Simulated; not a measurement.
# MnCO3: the cost of one run

Method: DFT PBE, scalar-relativistic, plane waves, PAW.

1 further run of the same task is left out (set aside as unsound or not needed).

## 1. The system as given

It takes space group R-3c (No. 167, trigonal). The conventional cell has a = 4.811 Å, b = 4.811 Å, c = 15.792 Å, α = 90.00°, β = 90.00°, γ = 120.00°. Around Mn (site symmetry -3) lie 6 O at 2.21 Å. C (site symmetry 32) has 3 O at 1.30 Å in its first shell of neighbours. O (site symmetry 2) has 1 C at 1.30 Å and 2 Mn at 2.21 Å in its first shell of neighbours.

As a file:

```cif
data_structure
_symmetry_space_group_name_H-M 'R-3c:H'
_symmetry_Int_Tables_number 167
_cell_length_a 4.8105
_cell_length_b 4.8105
_cell_length_c 15.7921
_cell_angle_alpha 90.000
_cell_angle_beta 90.000
_cell_angle_gamma 120.000
_cell_volume 316.48
loop_
_atom_site_label
_atom_site_type_symbol
_atom_site_symmetry_multiplicity
_atom_site_Wyckoff_symbol
_atom_site_fract_x
_atom_site_fract_y
_atom_site_fract_z
_atom_site_occupancy
Mn1 Mn 6 b 0.00000 0.00000 0.50000 1
C1 C 6 a 0.33333 0.66667 0.41667 1
O1 O 18 e 0.60273 0.66667 0.41667 1
```

## 2. Calculation

input.yaml reads:

```yaml
crystal:
  lattice:
    - [2.4052554254, 1.3886748673, 5.2640170004]
    - [-2.4052554254, 1.3886748673, 5.2640170004]
    - [0.0, -2.7773497347, 5.2640170004]
  atoms:
    - { symbol: Mn, position: [0.0, 0.0, 0.0], spin: 4.65 }
    - { symbol: Mn, position: [0.5, 0.5, 0.5], spin: 4.65 }
    - { symbol: C, position: [0.25, 0.25, 0.25] }
    - { symbol: C, position: [0.75, 0.75, 0.75] }
    - { symbol: O, position: [0.5193989872, 0.9806010128, 0.25] }
    - { symbol: O, position: [0.25, 0.5193989872, 0.9806010128] }
    - { symbol: O, position: [0.9806010128, 0.25, 0.5193989872] }
    - { symbol: O, position: [0.4806010128, 0.0193989872, 0.75] }
    - { symbol: O, position: [0.75, 0.4806010128, 0.0193989872] }
    - { symbol: O, position: [0.0193989872, 0.75, 0.4806010128] }
basis:
  ecutwfc: 420
kpoints:
  mp_grid: { grid: [6, 6, 6] }
hamiltonian:
  xc: pbe
scf:
  occupations: { method: gaussian, width: 0.02 }
output:
  forces: true
  stress: true
  eigenvalues: true
  populations: true
magnetization:
  spin_polarized: true
relax:
  adjacent_minimum: "off"
  f_tol: 0.01
  max_steps: 80
  cell: { stress_tol: 0.05 }
```

Command:

```console
dft run input.yaml --threads 1 --pin off --max-ram 2560MiB --backend cpu --events-out ev --progress --plain --runs-dir out
```

What time and memory should one allow on 1 thread of Arm Neoverse V2, shared host?

About 2.7 min, with a peak of 0.58 GiB.
